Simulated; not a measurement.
# TaP3: a trial structure relaxed, part 2 of 3

Where does TaP3 go from the start given, ReO3 type (Pm-3m, No. 221)?

DFT PBE, scalar-relativistic, plane waves, PAW.

**3. A loose first relaxation (candidate A)**

input.yaml

```yaml
crystal:
  lattice:
    - [4.420310984, 0.0, 0.0]
    - [0.0, 4.420310984, 0.0]
    - [0.0, 0.0, 4.420310984]
  atoms:
    - { symbol: Ta, position: [0.0, 0.0, 0.0] }
    - { symbol: P, position: [0.5, 0.0, 0.0] }
    - { symbol: P, position: [0.0, 0.5, 0.0] }
    - { symbol: P, position: [0.0, 0.0, 0.5] }
basis:
  ecutwfc: 420
kpoints:
  mp_grid: { grid: [4, 4, 4] }
hamiltonian:
  xc: pbe
scf:
  occupations: { method: gaussian, width: 0.1 }
  lower_state_search: "off"
output:
  forces: true
  stress: true
  eigenvalues: true
relax:
  adjacent_minimum: "off"
  f_tol: 0.04
  max_steps: 70
  cell: { stress_tol: 0.4 }
```

Run with:

```console
dft run input.yaml --threads 1 --pin off --max-ram 2560MiB --backend cpu --events-out ev --progress --plain --runs-dir out
```

Standard output:

```text
Warning: RAYON_NUM_THREADS=1 ignored (pool sized by the plan → 1); use --threads N
Engine: dft, aarch64-unknown-linux-gnu
Pseudopotentials: kind: paw
Pseudopotential: Ta, paw, valence charge 13, recommended cutoff 420 eV (normal), Ta.paw
Pseudopotential: P, paw, valence charge 5, recommended cutoff 420 eV (normal), P.paw
Functional definition: PBE
  parameter kappa = 0.804
  parameter beta = 0.06672455060314922
  exchange = pbe_x(kappa = kappa, mu = beta*pi^2/3)
  correlation = pbe_c(beta = beta)
Crystal: 4 atoms, lattice volume = 86.369 Å³
Basis set: ecut = 420 eV, 1743 PW (Γ), exchange–correlation on 60×60×60 points (8 copies of the dense FFT grid, shifted against one another)
Bands: 18, of which v1, the nominal top of the filled ones, is band 14 counted from 1 (13 counted from 0)
Symmetry: 48 space group operations
Space group: Pm-3m (ITA 221), of the structure as read, at distance tolerance 4.4e-5 Å
k-points: 10 of 64
Non-local potential: Ta, projectors of the file, l = 0: 3, l = 1: 2, l = 2: 2, l = 3: 1
Non-local potential: P, projectors of the file, l = 0: 2, l = 1: 2, l = 2: 2
PAW form: soft (Blöchl's): semilocal exchange-correlation on the pseudo side does not see the compensation charge
PAW one-centre angular grid: Ta, 590 points (default); XC on 64 Gauss nodes
PAW one-centre angular grid: P, 110 points (default); XC on 64 Gauss nodes
Initial density: superposition of atomic densities (neutral atoms: chi_scale 0, normalization atom), corrected by the library's trained network
Initial wavefunctions: pseudopotential atomic-orbital guess
Functional: x = pbe(κ = 0.804, μ = 0.2195149727645171), c = pbe(β = 0.06672455060314922)
SCF iter   1: F=—  HF=-12195.671524 eV  |F-HF|=—  |Δ(HF+E_count)|=         —  Δρ=6.17e-3  dr2=7.25e-2  ethr=1.77e-3  ⟨swp⟩=7.4  Hψ=1104  notcnv=0
preconditioner: auto → LDOS  [insulator: Δε(μ)=0.322 eV  Ē_g=7.411 eV  σ=0.100 eV  W_gap=0.66  n_scr=18 (ndim 8)  ℏωp=17.9 eV  f_vac=0.062  D(μ)=4.64/eV (n_scr^D=32)  ε∞_Penn≈6.8  β→1.0]
SCF iter   2: F=—  HF=-12195.655273 eV  |F-HF|=—  |Δ(HF+E_count)|=   1.63e-2  Δρ=2.86e-3  dr2=5.19e-3  ethr=2.59e-4  ⟨swp⟩=2.2  Hψ=373  notcnv=0  defer=4
SCF iter   3: F=—  HF=-12195.655819 eV  |F-HF|=—  |Δ(HF+E_count)|=   5.46e-4  Δρ=4.13e-4  dr2=3.39e-4  ethr=1.85e-5  ⟨swp⟩=2.0  Hψ=266  notcnv=0  defer=4
SCF iter   4: F=—  HF=-12195.655937 eV  |F-HF|=—  |Δ(HF+E_count)|=   1.18e-4  Δρ=1.07e-4  dr2=1.49e-5  ethr=1.21e-6  ⟨swp⟩=2.0  Hψ=275  notcnv=0  defer=4
SCF iter   5: F=—  HF=-12195.655847 eV  |F-HF|=—  |Δ(HF+E_count)|=   9.01e-5  Δρ=3.03e-5  dr2=8.97e-7  ethr=5.31e-8  ⟨swp⟩=2.3  Hψ=317  notcnv=0  defer=4
SCF iter   6: F=-12195.655847 eV  HF=-12195.655847 eV  |F-HF|=5.13e-9  |Δ(HF+E_count)|=   4.94e-8  Δρ=4.21e-6  dr2=1.18e-8  ethr=3.57e-10  ⟨swp⟩=10.0  Hψ=1078  notcnv=0
SCF 1 converged in 6 iterations: F = -12195.655847 eV  dr2 = 1.18e-8
relax step   1: F+E_penalty+E_count = -12195.65584710 eV  Δ(F+E_penalty+E_count) = +0.000e0 eV  max|allowed force component| = 1.898e-30 eV/Å  Δτ_max = 0.0000 Å  P = +31.647 GPa  Ω = 86.369 Å³  (6 SCF iters, dr2 threshold 1.00e-7 eV, accepted)
Crystal: 4 atoms, lattice volume = 99.626 Å³
Basis set: ecut = 420 eV, 1935 PW (Γ), exchange–correlation on 60×60×60 points (8 copies of the dense FFT grid, shifted against one another)
Initial density: handed on by an earlier stage of this run
Initial wavefunctions: those handed on with the density
SCF iter   1: F=—  HF=-12197.687905 eV  |F-HF|=—  |Δ(HF+E_count)|=         —  Δρ=2.43e-2  dr2=1.78e0  ethr=3.10e-3  ⟨swp⟩=8.0  Hψ=1064  notcnv=0
preconditioner: auto → LDOS  [insulator: Δε(μ)=0.158 eV  Ē_g=6.856 eV  σ=0.100 eV  W_gap=0.71  n_scr=18 (ndim 8)  ℏωp=16.6 eV  f_vac=0.116  D(μ)=1.03/eV (n_scr^D=6)  ε∞_Penn≈6.9  β→1.0]
SCF iter   2: F=—  HF=-12197.715908 eV  |F-HF|=—  |Δ(HF+E_count)|=   2.80e-2  Δρ=2.67e-2  dr2=1.82e0  ethr=3.10e-3  ⟨swp⟩=3.6  Hψ=453  notcnv=0  defer=3
SCF iter   3: F=—  HF=-12197.315330 eV  |F-HF|=—  |Δ(HF+E_count)|=   4.01e-1  Δρ=3.53e-3  dr2=2.14e-2  ethr=3.10e-3  ⟨swp⟩=2.8  Hψ=344  notcnv=0  defer=3
SCF iter   4: F=—  HF=-12197.314779 eV  |F-HF|=—  |Δ(HF+E_count)|=   5.52e-4  Δρ=2.61e-3  dr2=1.61e-2  ethr=7.64e-5  ⟨swp⟩=2.0  Hψ=333  notcnv=0  defer=3
SCF iter   5: F=—  HF=-12197.313132 eV  |F-HF|=—  |Δ(HF+E_count)|=   1.65e-3  Δρ=1.05e-3  dr2=2.86e-3  ethr=5.74e-5  ⟨swp⟩=1.0  Hψ=176  notcnv=0  defer=3
SCF iter   6: F=—  HF=-12197.312739 eV  |F-HF|=—  |Δ(HF+E_count)|=   3.93e-4  Δρ=1.30e-4  dr2=4.47e-5  ethr=1.02e-5  ⟨swp⟩=2.1  Hψ=212  notcnv=0  defer=3
SCF iter   7: F=—  HF=-12197.312585 eV  |F-HF|=—  |Δ(HF+E_count)|=   1.54e-4  Δρ=2.91e-5  dr2=1.26e-6  ethr=1.60e-7  ⟨swp⟩=2.1  Hψ=279  notcnv=0  defer=3
SCF iter   8: F=—  HF=-12197.312585 eV  |F-HF|=—  |Δ(HF+E_count)|=   4.29e-8  Δρ=1.85e-5  dr2=8.70e-7  ethr=1.43e-9  ⟨swp⟩=10.2  Hψ=1006  notcnv=0
SCF iter   9: F=-12197.312585 eV  HF=-12197.312585 eV  |F-HF|=2.22e-7  |Δ(HF+E_count)|=   7.22e-8  Δρ=1.05e-5  dr2=2.72e-7  ethr=1.43e-9  ⟨swp⟩=3.4  Hψ=608  notcnv=0
SCF 2 converged in 9 iterations: F = -12197.312585 eV  dr2 = 2.72e-7
relax step   2: F+E_penalty+E_count = -12197.31258465 eV  Δ(F+E_penalty+E_count) = -1.657e0 eV  max|allowed force component| = 6.800e-31 eV/Å  Δτ_max = 0.0000 Å  P = +10.777 GPa  Ω = 99.626 Å³  energy of the carried Pulay correction = -2.729e-3 eV  (9 SCF iters, dr2 threshold 4.00e-7 eV, accepted)
Crystal: 4 atoms, lattice volume = 108.180 Å³
Basis set: ecut = 420 eV, 2103 PW (Γ), exchange–correlation on 60×60×60 points (8 copies of the dense FFT grid, shifted against one another)
iter 1 solved again at ethr=2.28e-3 eV; its pass at ethr=3.10e-3 eV (dr2=6.38e-1 eV) is discarded
SCF iter   1: F=—  HF=-12197.787504 eV  |F-HF|=—  |Δ(HF+E_count)|=         —  Δρ=1.40e-2  dr2=6.44e-1  ethr=2.28e-3  ⟨swp⟩=1.2  Hψ=1257  notcnv=0
preconditioner: auto → LDOS  [metal: Δε(μ)=0.067 eV  Ē_g=6.544 eV  σ=0.100 eV  W_gap=0.36  n_scr=18 (ndim 8)  ℏωp=16.0 eV  f_vac=0.113  D(μ)=1.73/eV (n_scr^D=6)  β→1.0]
SCF iter   2: F=—  HF=-12197.708415 eV  |F-HF|=—  |Δ(HF+E_count)|=   7.91e-2  Δρ=1.17e-2  dr2=3.72e-1  ethr=2.28e-3  ⟨swp⟩=2.8  Hψ=337  notcnv=0
SCF iter   3: F=—  HF=-12197.662008 eV  |F-HF|=—  |Δ(HF+E_count)|=   4.64e-2  Δρ=2.53e-3  dr2=1.69e-2  ethr=1.33e-3  ⟨swp⟩=2.2  Hψ=316  notcnv=0  defer=3
SCF iter   4: F=—  HF=-12197.659831 eV  |F-HF|=—  |Δ(HF+E_count)|=   2.18e-3  Δρ=7.62e-4  dr2=9.91e-4  ethr=6.04e-5  ⟨swp⟩=2.2  Hψ=262  notcnv=0  defer=3
SCF iter   5: F=—  HF=-12197.659810 eV  |F-HF|=—  |Δ(HF+E_count)|=   2.10e-5  Δρ=5.69e-4  dr2=7.63e-4  ethr=3.54e-6  ⟨swp⟩=1.7  Hψ=207  notcnv=0  defer=3
SCF iter   6: F=—  HF=-12197.659702 eV  |F-HF|=—  |Δ(HF+E_count)|=   1.08e-4  Δρ=6.73e-5  dr2=8.73e-6  ethr=2.72e-6  ⟨swp⟩=2.1  Hψ=213  notcnv=0  defer=3
SCF iter   7: F=—  HF=-12197.659666 eV  |F-HF|=—  |Δ(HF+E_count)|=   3.68e-5  Δρ=9.20e-6  dr2=5.73e-8  ethr=1.43e-9  ⟨swp⟩=8.0  Hψ=1119  notcnv=0
SCF iter   8: F=-12197.659666 eV  HF=-12197.659666 eV  |F-HF|=1.00e-8  |Δ(HF+E_count)|=   1.47e-8  Δρ=2.42e-6  dr2=1.28e-8  ethr=2.05e-10  ⟨swp⟩=2.6  Hψ=612  notcnv=0
the search or the solves at the SCF's close seem to have found levels that the self-consistency loop had missed (the run counts 1). By its estimate they hold under 1e-12 electrons; where the run keeps them, the occupations were computed again with them
SCF 3 converged in 8 iterations: F = -12197.659666 eV  dr2 = 1.28e-8
relax step   3: F+E_penalty+E_count = -12197.65966551 eV  Δ(F+E_penalty+E_count) = -3.471e-1 eV  max|allowed force component| = 4.294e-31 eV/Å  Δτ_max = 0.0000 Å  P = +2.714 GPa  Ω = 108.180 Å³  energy of the carried Pulay correction = -4.294e-3 eV  (8 SCF iters, dr2 threshold 4.00e-7 eV, accepted)
Crystal: 4 atoms, lattice volume = 111.398 Å³
Basis set: ecut = 420 eV, 2109 PW (Γ), exchange–correlation on 60×60×60 points (8 copies of the dense FFT grid, shifted against one another)
iter 1 solved again at ethr=2.05e-4 eV; its pass at ethr=3.10e-3 eV (dr2=5.73e-2 eV) is discarded
SCF iter   1: F=—  HF=-12197.700562 eV  |F-HF|=—  |Δ(HF+E_count)|=         —  Δρ=4.06e-3  dr2=5.67e-2  ethr=2.05e-4  ⟨swp⟩=1.3  Hψ=1153  notcnv=0
preconditioner: auto → LDOS  [insulator: Δε(μ)=0.205 eV  Ē_g=6.419 eV  σ=0.100 eV  W_gap=0.51  n_scr=18 (ndim 8)  ℏωp=15.7 eV  f_vac=0.105  D(μ)=1.93/eV (n_scr^D=6)  ε∞_Penn≈7.0  β→1.0]
SCF iter   2: F=—  HF=-12197.696677 eV  |F-HF|=—  |Δ(HF+E_count)|=   3.89e-3  Δρ=4.71e-3  dr2=6.27e-2  ethr=2.02e-4  ⟨swp⟩=2.1  Hψ=341  notcnv=0  defer=1
SCF iter   3: F=—  HF=-12197.688617 eV  |F-HF|=—  |Δ(HF+E_count)|=   8.06e-3  Δρ=5.66e-4  dr2=3.07e-4  ethr=2.02e-4  ⟨swp⟩=2.3  Hψ=234  notcnv=0  defer=1
SCF iter   4: F=—  HF=-12197.688700 eV  |F-HF|=—  |Δ(HF+E_count)|=   8.28e-5  Δρ=1.69e-4  dr2=4.68e-5  ethr=1.10e-6  ⟨swp⟩=2.7  Hψ=287  notcnv=0  defer=1
SCF iter   5: F=—  HF=-12197.688707 eV  |F-HF|=—  |Δ(HF+E_count)|=   7.16e-6  Δρ=8.06e-5  dr2=1.72e-5  ethr=1.67e-7  ⟨swp⟩=1.9  Hψ=252  notcnv=0  defer=1
SCF iter   6: F=-12197.688705 eV  HF=-12197.688705 eV  |F-HF|=1.58e-7  |Δ(HF+E_count)|=   1.96e-6  Δρ=9.73e-6  dr2=2.10e-7  ethr=1.43e-9  ⟨swp⟩=7.8  Hψ=1029  notcnv=0
SCF 4 converged in 6 iterations: F = -12197.688705 eV  dr2 = 2.10e-7
relax step   4: F+E_penalty+E_count = -12197.68870483 eV  Δ(F+E_penalty+E_count) = -2.904e-2 eV  max|allowed force component| = 1.123e-30 eV/Å  Δτ_max = 0.0000 Å  P = +0.282 GPa  Ω = 111.398 Å³  energy of the carried Pulay correction = -4.848e-3 eV  (6 SCF iters, dr2 threshold 4.00e-7 eV, accepted)
Basis set: ecut = 420 eV, 2109 PW (Γ), exchange–correlation on 72×72×72 points (8 copies of the dense FFT grid, shifted against one another)
Initial wavefunctions: pseudopotential atomic-orbital guess (no wavefunctions were taken with the density)
iter 1 solved again at ethr=2.34e-7 eV; its pass at ethr=3.10e-3 eV (dr2=6.55e-5 eV) is discarded
SCF iter   1: F=—  HF=-12197.707078 eV  |F-HF|=—  |Δ(HF+E_count)|=         —  Δρ=5.27e-4  dr2=2.85e-5  ethr=2.34e-7  ⟨swp⟩=3.9  Hψ=1662  notcnv=0
preconditioner: auto → LDOS  [metal: Δε(μ)=0.030 eV  Ē_g=6.412 eV  σ=0.100 eV  W_gap=0.17  n_scr=18 (ndim 8)  ℏωp=15.7 eV  f_vac=0.101  D(μ)=2.67/eV (n_scr^D=18)  β→1.0]
SCF iter   2: F=—  HF=-12197.708260 eV  |F-HF|=—  |Δ(HF+E_count)|=   1.18e-3  Δρ=3.24e-5  dr2=4.46e-7  ethr=1.02e-7  ⟨swp⟩=2.0  Hψ=319  notcnv=0
SCF iter   3: F=—  HF=-12197.708263 eV  |F-HF|=—  |Δ(HF+E_count)|=   2.91e-6  Δρ=7.48e-6  dr2=1.01e-7  ethr=1.59e-9  ⟨swp⟩=2.2  Hψ=328  notcnv=0
SCF iter   4: F=-12197.708263 eV  HF=-12197.708263 eV  |F-HF|=6.91e-11  |Δ(HF+E_count)|=   1.61e-8  Δρ=1.48e-6  dr2=2.06e-9  ethr=9.14e-12  ⟨swp⟩=6.6  Hψ=1092  notcnv=0
SCF 5 converged in 4 iterations: F = -12197.708263 eV  dr2 = 2.06e-9
relax step   5: F+E_penalty+E_count = -12197.70826292 eV  Δ(F+E_penalty+E_count) = -1.956e-2 eV  max|allowed force component| = 1.245e-30 eV/Å  Δτ_max = 0.0000 Å  P = +0.510 GPa  Ω = 111.398 Å³  stress off target by 5.10e-1 GPa  SCF on the basis re-selected at this cell (its energy is not comparable with the rows above)  (4 SCF iters)
basis re-selected at this cell: Δ(F+E_penalty+E_count) = -1.956e-2 eV, ΔP = +0.228 GPa vs the last step (what re-selecting the basis moved, of the pressure what is left beyond the Pulay correction that the steps carried, after the strain that the cell walked since its last selection, with what the two solves' SCF thresholds leave and, on support functions, any second-order correction that the steps lacked; it is no measure of the basis error at this ecutwfc). The dense FFT grid was sized anew with the basis: this SCF ran on 36×36×36 points, the steps before it on 30×30×30, so part of this shift can come from that change (see relax.cell in the input reference). This SCF's stress stands 5.10e-1 GPa from its target on what of the cell is left free (relax.cell.stress_tol is 4.00e-1 GPa) and its largest allowed force component is 1.24e-30 eV/Å (relax.f_tol is 4.00e-2 eV/Å): not within both, so this SCF does not close the relaxation
Crystal: 4 atoms, lattice volume = 112.118 Å³
iter 1 solved again at ethr=9.55e-6 eV; its pass at ethr=3.10e-3 eV (dr2=2.67e-3 eV) is discarded
SCF iter   1: F=—  HF=-12197.709884 eV  |F-HF|=—  |Δ(HF+E_count)|=         —  Δρ=9.15e-4  dr2=2.89e-3  ethr=9.55e-6  ⟨swp⟩=1.4  Hψ=1036  notcnv=0
preconditioner: auto → LDOS  [metal: Δε(μ)=0.030 eV  Ē_g=6.390 eV  σ=0.100 eV  W_gap=0.16  n_scr=18 (ndim 8)  ℏωp=15.7 eV  f_vac=0.103  D(μ)=2.28/eV (n_scr^D=18)  β→1.0]
SCF iter   2: F=—  HF=-12197.709499 eV  |F-HF|=—  |Δ(HF+E_count)|=   3.85e-4  Δρ=6.52e-4  dr2=1.07e-3  ethr=9.55e-6  ⟨swp⟩=2.0  Hψ=277  notcnv=0
SCF iter   3: F=—  HF=-12197.709347 eV  |F-HF|=—  |Δ(HF+E_count)|=   1.52e-4  Δρ=9.86e-5  dr2=2.32e-5  ethr=3.83e-6  ⟨swp⟩=2.3  Hψ=253  notcnv=0
SCF iter   4: F=—  HF=-12197.709337 eV  |F-HF|=—  |Δ(HF+E_count)|=   9.74e-6  Δρ=2.10e-5  dr2=6.70e-7  ethr=8.29e-8  ⟨swp⟩=2.0  Hψ=255  notcnv=0
SCF iter   5: F=-12197.709337 eV  HF=-12197.709337 eV  |F-HF|=1.33e-8  |Δ(HF+E_count)|=   1.05e-8  Δρ=3.98e-6  dr2=1.36e-8  ethr=1.43e-9  ⟨swp⟩=7.2  Hψ=852  notcnv=0
SCF 6 converged in 5 iterations: F = -12197.709337 eV  dr2 = 1.36e-8
relax step   6: F+E_penalty+E_count = -12197.70933741 eV  Δ(F+E_penalty+E_count) = -1.074e-3 eV  max|allowed force component| = 9.368e-31 eV/Å  Δτ_max = 0.0000 Å  P = +0.016 GPa  Ω = 112.118 Å³  energy of the carried Pulay correction = -1.009e-4 eV  (5 SCF iters, dr2 threshold 4.00e-7 eV, accepted)
iter 1 solved again at ethr=1.20e-7 eV; its pass at ethr=3.10e-3 eV (dr2=3.35e-5 eV) is discarded
SCF iter   1: F=—  HF=-12197.709214 eV  |F-HF|=—  |Δ(HF+E_count)|=         —  Δρ=5.44e-5  dr2=8.61e-8  ethr=1.20e-7  ⟨swp⟩=4.5  Hψ=1692  notcnv=0
preconditioner: auto → LDOS  [metal: Δε(μ)=0.030 eV  Ē_g=6.389 eV  σ=0.100 eV  W_gap=0.16  n_scr=18 (ndim 8)  ℏωp=15.7 eV  f_vac=0.103  D(μ)=2.55/eV (n_scr^D=18)  β→1.0]
SCF iter   2: F=—  HF=-12197.709417 eV  |F-HF|=—  |Δ(HF+E_count)|=   2.04e-4  Δρ=2.14e-6  dr2=6.91e-9  ethr=3.07e-10  ⟨swp⟩=3.3  Hψ=379  notcnv=0
SCF iter   3: F=-12197.709418 eV  HF=-12197.709418 eV  |F-HF|=4.73e-10  |Δ(HF+E_count)|=   2.64e-8  Δρ=5.79e-7  dr2=3.72e-10  ethr=9.14e-12  ⟨swp⟩=8.8  Hψ=915  notcnv=0
SCF 7 converged in 3 iterations: F = -12197.709418 eV  dr2 = 3.72e-10
relax step   7: F+E_penalty+E_count = -12197.70941752 eV  Δ(F+E_penalty+E_count) = -8.011e-5 eV  max|allowed force component| = 7.848e-31 eV/Å  Δτ_max = 0.0000 Å  P = +0.015 GPa  Ω = 112.118 Å³  stress off target by 1.54e-2 GPa  SCF on the basis re-selected at this cell (its energy is not comparable with the rows above)  (3 SCF iters)
basis re-selected at this cell: Δ(F+E_penalty+E_count) = -8.011e-5 eV, ΔP = -0.000 GPa vs the last step (what re-selecting the basis moved, of the pressure what is left beyond the Pulay correction that the steps carried, after the strain that the cell walked since its last selection, with what the two solves' SCF thresholds leave and, on support functions, any second-order correction that the steps lacked; it is no measure of the basis error at this ecutwfc). This SCF's stress stands 1.54e-2 GPa from its target on what of the cell is left free (relax.cell.stress_tol is 4.00e-1 GPa) and its largest allowed force component is 7.85e-31 eV/Å (relax.f_tol is 4.00e-2 eV/Å): within both
SCF converged after 3 iterations
Free energy (F): -12197.709418 eV
Harris-Foulkes:  -12197.709418 eV  (|F-HF|=4.73e-10)
Internal energy: -12197.696675 eV  (E = F + TS)
E sigma→0 (E₀):  -12197.703046 eV
Entropy (-TS):   -0.012742 eV (-3.186 meV/atom)
Fermi energy:    4.693964 eV
--- Per-component energies (eV) ---
  E_band       = -299.508979
  E_kinetic    = 568.118277
  E_local      = -1851.151101  (includes V_loc(G=0)·N_el)
  E_nonlocal   = 117.170511
  E_hartree    = 690.975864
  E_xc         = -397.475773
  E_vxc        = -378.948089  (∫ρ·V_xc dr)
  E_paw        = -10105.310952  (= ΣΔE_a)
  E_vpaw       = -136.650246  (= ΣTr[D̂ρ^β])
  E_aug_tail   = 0.000153  (compensation charges beyond the density's cutoff)
  E_ewald      = -1220.023655
  E_smearing   = -0.012742  (= −TS)
  E_closure    = 0.000000  (closes the sum)
  Σ components = -12197.709418   (vs F -12197.709418, Δ=0.00e0)
--- Forces (eV/Å), atoms counted from 1 ---
  atom   1  Ta    -0.00000000    -0.00000000    -0.00000000
  atom   2  P     -0.00000000    -0.00000000     0.00000000
  atom   3  P      0.00000000    -0.00000000    -0.00000000
  atom   4  P     -0.00000000    -0.00000000    -0.00000000
  max |Σ_I F_I| component: 1.84e-30 eV/Å
--- Stress (GPa, compression-positive) ---
        0.015408      -0.000000      -0.000000
       -0.000000       0.015408      -0.000000
       -0.000000      -0.000000       0.015408
  P = ⅓ Tr σ = 0.0154 GPa (0.154 kbar)
--- Band table (eV; the first three rows and the last of 10) ---
  k-point 0: bands = ["-62.7686", "-29.3950", "-29.3950", "-29.3950", "-6.6890", "-4.6399", "-4.6399", "1.9822", "1.9822", "1.9822", "4.6859", "4.6859", "4.6859", "4.9251", "4.9251", "4.9251", "5.9921", "5.9921"]
  k-point 1: bands = ["-62.7686", "-29.3991", "-29.3949", "-29.3949", "-6.4290", "-4.6177", "-4.6135", "1.2609", "2.1001", "2.1001", "3.3959", "3.3959", "4.3800", "4.5875", "4.7155", "5.5913", "5.5913", "7.1350"]
  k-point 2: bands = ["-62.7685", "-29.4031", "-29.3948", "-29.3948", "-6.1257", "-4.5982", "-4.5951", "0.5576", "2.4618", "2.4618", "2.5760", "2.5760", "3.5719", "4.2996", "4.7457", "5.6533", "5.6533", "7.9018"]
  k-point 9: bands = ["-62.7684", "-29.4028", "-29.4028", "-29.4028", "-4.3866", "-4.3866", "-4.3866", "-1.0512", "0.9540", "0.9540", "0.9540", "1.1587", "1.1587", "6.6967", "6.6967", "6.6967", "8.6360", "8.6360"]
--- Relaxed structure (5 steps of the walk, 5 accepted, 2 SCFs on fresh bases) ---
  F+E_penalty+E_count = -12197.70941752 eV   max|allowed force component| = 7.848e-31 eV/Å   (the final SCF, on the basis selected at the relaxed cell)
  cell:  # Å, volume = 112.1177 Å³
    - [4.821972522740915, 2.4731147280660053e-33, -9.308661397871643e-34]
    - [2.0879287391885578e-33, 4.821972522740917, -2.5679065925163143e-34]
    - [9.62964972193618e-35, -2.5679065925163143e-34, 4.821972522740915]
  atoms:
    - { symbol: Ta, position: [3.829395423409212e-37, 6.311410975497785e-37, 4.2548838037169253e-38] }
    - { symbol: P, position: [0.5, 4.042139613513871e-37, -3.545736503084451e-37] }
    - { symbol: P, position: [5.5313489447845966e-37, 0.5000000000000001, 9.928062208624745e-38] }
    - { symbol: P, position: [8.935255987768886e-37, -1.2977395601304098e-36, 0.5] }
```

Run time: 13 s. Hardware: 1 thread of Arm Neoverse V1, shared host; peak memory 0.35 GiB.

Relaxation path:

| step | E - E(step 1) (eV/cell) | largest force component (eV/Å) | pressure (GPa) | volume (Å³) |
| --- | --- | --- | --- | --- |
| 1 | 0.0000 | 0.0000 | 31.65 | 86.37 |
| 2 | -1.6567 | 0.0000 | 10.78 | 99.63 |
| 3 | -2.0038 | 0.0000 | 2.71 | 108.18 |
| 4 | -2.0329 | 0.0000 | 0.28 | 111.40 |
| 5 | -2.0524 | 0.0000 | 0.51 | 111.40 |
| 6 | -2.0535 | 0.0000 | 0.02 | 112.12 |
| 7 | -2.0536 | 0.0000 | 0.02 | 112.12 |

Step 1 is the start. Steps 5, 7 each repeat the geometry before them on a plane-wave basis chosen anew, so the energy can jump there without any move.

|  | before | after | change |
| --- | --- | --- | --- |
| a (Å) | 4.420 | 4.822 | +9.1 % |
| b (Å) | 4.420 | 4.822 | +9.1 % |
| c (Å) | 4.420 | 4.822 | +9.1 % |
| volume (Å³/atom) | 21.59 | 28.03 | +29.8 % |
| shortest distance (Å) | 2.210 | 2.411 | +9.1 % |
| space group (0.01 Å) | Pm-3m | Pm-3m | same |

The run keeps the 48 symmetry operations of the start, so it could not have lowered the symmetry.

(Part 2 of 3 ends here.)
